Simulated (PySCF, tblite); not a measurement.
# C7H23N2Si4+, a complex of two parts: infrared bands, NMR shifts, interaction energy and core binding energies

What infrared bands, NMR shifts, interaction energy and core binding energies should one expect for `C[SiH2][Si](C)([SiH3])[SiH3]` with `Cn1cc[n+](C)c1`?

Computed with tblite 0.8.0 and PySCF 2.14.0; each step states its level. No surroundings beyond the atoms listed, unless a continuum is named. Atoms count from 0, parts from 1.

## 1. The system as given

36 atoms, charge 1, multiplicity 1; geometry: rigid parts in contact. Parts: 1 = atoms 0–19, `C[SiH2][Si](C)([SiH3])[SiH3]`, charge 0; 2 = atoms 20–35, `Cn1cc[n+](C)c1`, charge 1.

## 2. Search for minima with GFN2-xTB

The job: settings as JSON, then the geometry in Å.

```
{"job": {"kind": "dock", "xc": "GFN2-xTB", "basis": "xTB"}, "charge": 1, "multiplicity": 1, "parts": [{"atoms": "0-19", "charge": 0, "multiplicity": 1}, {"atoms": "20-35", "charge": 1, "multiplicity": 1}]}
C      0.778316    -2.555595    -0.939669
Si     0.663464    -0.784560    -1.615529
Si    -0.144339     0.578616     0.113988
C     -0.246690     2.358621    -0.600350
Si     1.327268     0.676176     1.934151
Si    -2.318872    -0.001345     0.765138
H      1.449603    -2.606363    -0.087177
H      1.147536    -3.249494    -1.688177
H     -0.193857    -2.913676    -0.612774
H     -0.190086    -0.828556    -2.814687
H      1.999871    -0.419495    -2.114884
H     -0.616363     3.063294     0.139310
H     -0.913941     2.405662    -1.456403
H      0.726818     2.711633    -0.928321
H      2.679173     1.115276     1.572620
H      1.479049    -0.647604     2.546358
H      0.888379     1.573644     3.007451
H     -2.896967     0.893487     1.772651
H     -2.341916    -1.344876     1.351759
H     -3.276445    -0.024847    -0.345455
C      3.350267    -3.622509    -3.545246
N      3.895342    -2.928703    -2.409635
C      3.708516    -3.281053    -1.107704
C      4.389357    -2.382735    -0.343366
N      4.981039    -1.495991    -1.190528
C      5.810842    -0.390898    -0.792244
C      4.668179    -1.846511    -2.434898
H      3.637968    -3.115959    -4.463563
H      3.723019    -4.647276    -3.571958
H      2.262062    -3.652645    -3.479159
H      3.118336    -4.126765    -0.818307
H      4.489394    -2.317784     0.721013
H      5.291539     0.216935    -0.051205
H      6.050503     0.225229    -1.655990
H      6.738023    -0.758315    -0.349180
H      4.989269    -1.334959    -3.321948
```

Level: GFN2-xTB search for minima from random contacts, gas phase.

Command:

```
$ OMP_NUM_THREADS=1 python cluster_run.py task.json out
```

The driver reads the jobs from task.json and runs them one after another.

The program printed:

```text
step      E/eV     max force
  0   -1062.72823    0.645
  1   -1062.73988    0.394
  2   -1062.75330    0.226
  3   -1062.75887    0.232
  4   -1062.76835    0.273
  5   -1062.77353    0.199
  6   -1062.77770    0.160
  7   -1062.78074    0.162
  8   -1062.78476    0.223
  9   -1062.78915    0.197
 10   -1062.79262    0.126
 11   -1062.79555    0.118
 12   -1062.79905    0.218
 13   -1062.80337    0.261
 14   -1062.80767    0.196
 15   -1062.81098    0.105
 16   -1062.81335    0.118
 17   -1062.81561    0.153
 18   -1062.81861    0.170
 19   -1062.82220    0.136
 20   -1062.82575    0.183
 21   -1062.82897    0.195
 22   -1062.83185    0.141
 23   -1062.83407    0.099
 24   -1062.83565    0.089
 25   -1062.83697    0.105
 26   -1062.83838    0.119
 27   -1062.83996    0.098
 28   -1062.84147    0.068
 29   -1062.84270    0.072
 30   -1062.84376    0.085
 31   -1062.84476    0.082
 32   -1062.84573    0.080
 33   -1062.84660    0.065
 34   -1062.84725    0.054
 35   -1062.84772    0.060
 36   -1062.84816    0.054
 37   -1062.84868    0.051
 38   -1062.84925    0.055
 39   -1062.84977    0.044
 40   -1062.85021    0.053
 41   -1062.85062    0.060
 42   -1062.85108    0.058
 43   -1062.85159    0.050
 44   -1062.85211    0.046
 45   -1062.85265    0.047
 46   -1062.85338    0.079
 47   -1062.85445    0.110
 48   -1062.85584    0.111
 49   -1062.85729    0.074
 50   -1062.85848    0.083
 51   -1062.85948    0.083
 52   -1062.86044    0.086
 53   -1062.86137    0.081
 54   -1062.86216    0.054
 55   -1062.86285    0.057
 56   -1062.86356    0.063
 57   -1062.86438    0.069
 58   -1062.86528    0.061
 59   -1062.86615    0.055
 60   -1062.86696    0.054
 61   -1062.86776    0.068
 62   -1062.86851    0.055
 63   -1062.86917    0.056
 64   -1062.86984    0.057
 65   -1062.87060    0.062
 66   -1062.87144    0.067
 67   -1062.87224    0.056
 68   -1062.87297    0.059
 69   -1062.87373    0.057
 70   -1062.87454    0.079
 71   -1062.87529    0.067
 72   -1062.87590    0.045
 73   -1062.87643    0.059
 74   -1062.87706    0.070
 75   -1062.87788    0.078
 76   -1062.87867    0.058
 77   -1062.87921    0.044
 78   -1062.87971    0.052
 79   -1062.88027    0.061
 80   -1062.88085    0.056
 81   -1062.88135    0.041
 82   -1062.88176    0.049
 83   -1062.88218    0.058
 84   -1062.88266    0.059
 85   -1062.88311    0.051
 86   -1062.88350    0.038
 87   -1062.88391    0.044
 88   -1062.88452    0.069
 89   -1062.88546    0.092
 90   -1062.88673    0.088
 91   -1062.88805    0.059
 92   -1062.88916    0.054
 93   -1062.89010    0.068
 94   -1062.89101    0.086
 95   -1062.89210    0.078
 96   -1062.89328    0.068
 97   -1062.89426    0.058
 98   -1062.89516    0.067
 99   -1062.89602    0.057
100   -1062.89669    0.047
101   -1062.89722    0.037
102   -1062.89768    0.040
103   -1062.89812    0.046
104   -1062.89851    0.040
105   -1062.89885    0.035
106   -1062.89918    0.040
107   -1062.89954    0.043
108   -1062.89994    0.037
109   -1062.90032    0.033
110   -1062.90058    0.032
111   -1062.90078    0.030
112   -1062.90097    0.026
113   -1062.90122    0.035
114   -1062.90152    0.049
115   -1062.90183    0.044
116   -1062.90211    0.037
117   -1062.90237    0.031
118   -1062.90262    0.043
119   -1062.90290    0.053
120   -1062.90319    0.046
121   -1062.90345    0.040
122   -1062.90368    0.033
123   -1062.90391    0.029
124   -1062.90417    0.035
125   -1062.90446    0.033
126   -1062.90475    0.031
127   -1062.90502    0.036
128   -1062.90529    0.037
129   -1062.90554    0.033
130   -1062.90579    0.038
131   -1062.90604    0.030
132   -1062.90631    0.035
133   -1062.90660    0.033
134   -1062.90688    0.038
135   -1062.90714    0.029
136   -1062.90740    0.031
137   -1062.90767    0.034
138   -1062.90794    0.033
139   -1062.90817    0.037
140   -1062.90842    0.035
141   -1062.90866    0.032
142   -1062.90891    0.031
143   -1062.90914    0.033
144   -1062.90934    0.040
145   -1062.90954    0.046
146   -1062.90974    0.047
147   -1062.90998    0.042
148   -1062.91024    0.050
149   -1062.91055    0.042
150   -1062.91089    0.047
151   -1062.91122    0.044
152   -1062.91153    0.043
153   -1062.91183    0.058
154   -1062.91206    0.052
155   -1062.91233    0.044
156   -1062.91257    0.030
157   -1062.91276    0.028
158   -1062.91293    0.034
159   -1062.91318    0.045
160   -1062.91349    0.043
161   -1062.91386    0.034
162   -1062.91422    0.029
163   -1062.91453    0.029
164   -1062.91480    0.034
165   -1062.91510    0.033
166   -1062.91538    0.040
167   -1062.91566    0.030
168   -1062.91590    0.031
169   -1062.91614    0.034
170   -1062.91645    0.034
171   -1062.91674    0.032
172   -1062.91697    0.030
173   -1062.91714    0.023
174   -1062.91732    0.028
175   -1062.91752    0.035
176   -1062.91774    0.037
177   -1062.91797    0.032
178   -1062.91823    0.031
179   -1062.91846    0.029
180   -1062.91873    0.032
181   -1062.91897    0.034
182   -1062.91922    0.033
183   -1062.91949    0.032
184   -1062.91976    0.034
185   -1062.92000    0.029
186   -1062.92014    0.038
187   -1062.92027    0.025
188   -1062.92038    0.021
189   -1062.92057    0.029
190   -1062.92068    0.029
191   -1062.92088    0.026
192   -1062.92104    0.029
193   -1062.92121    0.027
194   -1062.92135    0.028
195   -1062.92147    0.024
196   -1062.92155    0.019
197   -1062.92161    0.015

distinct minima (kcal/mol above the lowest): 0.00 0.32 2.32
binding energy -9.357 kcal/mol
```

It took 38 s on 1 thread of AMD EPYC 7R43, shared host.

Along the way:

```
step  energy from step 0 (eV)  largest force (eV/Å)
   0                   0.0000                0.6446
   8                  -0.0565                0.2229
  16                  -0.0851                0.1179
  24                  -0.1074                0.0894
  32                  -0.1175                0.0793
  40                  -0.1220                0.0537
  48                  -0.1276                0.1101
  56                  -0.1353                0.0626
  64                  -0.1416                0.0570
  72                  -0.1477                0.0453
  80                  -0.1526                0.0562
  88                  -0.1563                0.0691
  96                  -0.1651                0.0679
 104                  -0.1703                0.0401
 112                  -0.1727                0.0267
 120                  -0.1750                0.0461
 128                  -0.1771                0.0365
 136                  -0.1792                0.0310
 144                  -0.1811                0.0397
 152                  -0.1833                0.0426
 160                  -0.1853                0.0426
 168                  -0.1877                0.0312
 176                  -0.1895                0.0364
 184                  -0.1915                0.0335
 192                  -0.1928                0.0289
 197                  -0.1934                0.0151
```

Distances of close pairs at the start and the end, largest changes first:

```
   bond  before (Å)  after (Å)  change (Å)
Si1–H10       1.473      1.499      +0.026
Si4–H15       1.466      1.482      +0.016
Si4–H16       1.466      1.457      -0.010
Si4–H14       1.467      1.475      +0.008
 Si1–H9       1.473      1.467      -0.006
Si2–Si4       2.343      2.348      +0.006
Si5–H17       1.466      1.461      -0.005
 Si2–C3       1.921      1.916      -0.004
```

Contacts between the parts in the structure taken on (a selection, picked against the atoms' radii; other short pairs can be missing):

```
    atoms  distance (Å)  kind (by distance and angle)  angle (°)
H10···C26          2.59  inside the van der Waals sum          –
```

Minima and a leading contact of each: 0.00 kcal/mol, H10···C26 2.59 Å (inside the van der Waals sum); 0.32 kcal/mol, Si4···H33 3.07 Å (inside the van der Waals sum); 2.31 kcal/mol, C0···C26 3.29 Å (inside the van der Waals sum).

## 3. Harmonic vibrations: GFN2-xTB

The job: settings as JSON, then the geometry in Å.

```
{"job": {"kind": "ir", "xc": "GFN2-xTB", "basis": "xTB"}, "charge": 1, "multiplicity": 1, "parts": [{"atoms": "0-19", "charge": 0, "multiplicity": 1}, {"atoms": "20-35", "charge": 1, "multiplicity": 1}]}
C      0.566982    -2.711410    -0.946832
Si     0.530072    -0.963556    -1.699631
Si    -0.066585     0.550983    -0.008143
C     -0.084228     2.267405    -0.860243
Si     1.719939     0.596823     1.515098
Si    -2.176266     0.134659     0.928671
H      1.261377    -2.773825    -0.113704
H      0.832483    -3.483027    -1.662476
H     -0.415678    -2.964009    -0.563103
H     -0.225508    -1.066263    -2.952581
H      1.928220    -0.759617    -2.200225
H     -0.293804     3.057417    -0.144760
H     -0.850731     2.319039    -1.628194
H      0.865409     2.502352    -1.333298
H      2.802557     1.517581     1.120527
H      2.406835    -0.716283     1.517341
H      1.416573     0.898722     2.907447
H     -2.556641     1.166759     1.890443
H     -2.125341    -1.154244     1.623323
H     -3.201859     0.052928    -0.110852
C      3.376696    -3.414608    -3.548133
N      3.898471    -2.849826    -2.333951
C      3.935593    -3.453928    -1.116729
C      4.454292    -2.556725    -0.232679
N      4.725989    -1.417184    -0.925562
C      5.283745    -0.216321    -0.367897
C      4.370840    -1.612871    -2.191656
H      4.057029    -3.224687    -4.377385
H      3.252711    -4.488354    -3.427851
H      2.407156    -2.967726    -3.778278
H      3.606299    -4.461023    -0.961791
H      4.648108    -2.651422     0.816049
H      4.554241     0.264265     0.287636
H      5.554052     0.470718    -1.166272
H      6.172775    -0.456834     0.214864
H      4.471853    -0.895846    -2.983091
```

Method: GFN2-xTB harmonic vibrations, gas phase.

The program printed:

```text
mode    cm-1     km/mol
  1      13.4      0.29
  2      19.6      0.44
  3      26.8      1.11
  4      35.7      0.10
  5      44.9      0.65
  6      55.8      1.50
  7      62.2      3.53
  8      71.3      0.19
  9      77.5      0.26
 10      84.2      1.35
 11      92.6      0.46
 12     101.3      8.36
 13     102.6      6.77
 14     122.0      7.24
 15     137.7      0.27
 16     142.0      9.48
 17     147.9      6.41
 18     171.0      0.99
 19     174.4      1.63
 20     198.9      4.69
 21     271.6      0.57
 22     293.7      0.94
 23     322.6      7.40
 24     351.9      7.72
 25     375.3     11.86
 26     386.3     10.59
 27     403.5      0.95
 28     406.6      1.68
 29     434.4     25.73
 30     461.8      0.29
 31     473.1      0.43
 32     571.4     29.89
 33     603.0     51.77
 34     605.7     15.71
 35     627.4      0.61
 36     664.9    285.55
 37     712.4     19.20
 38     731.7      3.71
 39     737.6     70.09
 40     745.1   1069.69
 41     769.9     47.18
 42     778.9    378.21
 43     796.1     30.83
 44     797.2    204.21
 45     801.3     10.14
 46     805.6     43.56
 47     810.7     27.07
 48     816.4    161.69
 49     820.5     21.83
 50     825.7     64.55
 51     831.4    101.51
 52     850.2    198.89
 53     868.6    239.63
 54    1014.2      6.72
 55    1016.8      2.25
 56    1055.5      6.39
 57    1061.3      5.37
 58    1093.0      2.61
 59    1094.4      3.81
 60    1098.0      5.60
 61    1135.4      3.44
 62    1186.4      0.08
 63    1374.8      6.25
 64    1375.4      2.20
 65    1383.4      9.44
 66    1397.6      0.51
 67    1402.5     30.63
 68    1412.6      5.09
 69    1423.6     21.97
 70    1433.3     17.89
 71    1437.4     17.50
 72    1446.9     11.53
 73    1450.5      3.58
 74    1493.2      0.38
 75    1493.8      0.94
 76    1502.9      1.59
 77    1508.3      1.61
 78    1536.2     33.39
 79    1545.5     35.16
 80    1931.9    581.50
 81    2077.1    352.08
 82    2144.6    290.97
 83    2219.2    183.07
 84    2237.0    264.56
 85    2258.6    291.28
 86    2270.8    239.23
 87    2308.7    296.37
 88    2996.5     25.98
 89    3000.4      3.30
 90    3025.7     25.75
 91    3030.9      1.39
 92    3031.3     14.76
 93    3031.7     38.27
 94    3035.5      3.27
 95    3037.3      1.07
 96    3038.5     36.31
 97    3057.1     13.64
 98    3059.9      0.27
 99    3060.5      0.18
100    3171.2     18.23
101    3187.8     11.44
102    3201.7      9.19
```

Wall time 10 s (1 thread of AMD EPYC 7R43, shared host); peak memory 0.18 GiB.

The strongest bands and the atoms that carry them:

```
cm⁻¹  km/mol                                   atoms
 745  1069.7  H17 18 %, H18 17 %, H19 16 %, H16 12 %
 779   378.2                      H14 11 %, H16 11 %
1932   581.5                                H10 96 %
2077   352.1                                H15 95 %
2259   291.3                                H19 95 %
2309   296.4                                H16 96 %
```

Strongest bands of the parts alone (cm⁻¹, km/mol): part 1: 751 (1091), 781 (498), 2224 (622); part 2: 828 (32), 1434 (46), 1546 (66).

On forming the cluster at 298.15 K and 1 atm (harmonic, kcal/mol): zero-point energy +0.50, all enthalpy terms beyond the electronic energy +1.05, −TΔS +12.07.

(Part 1 of 4 ends here.)
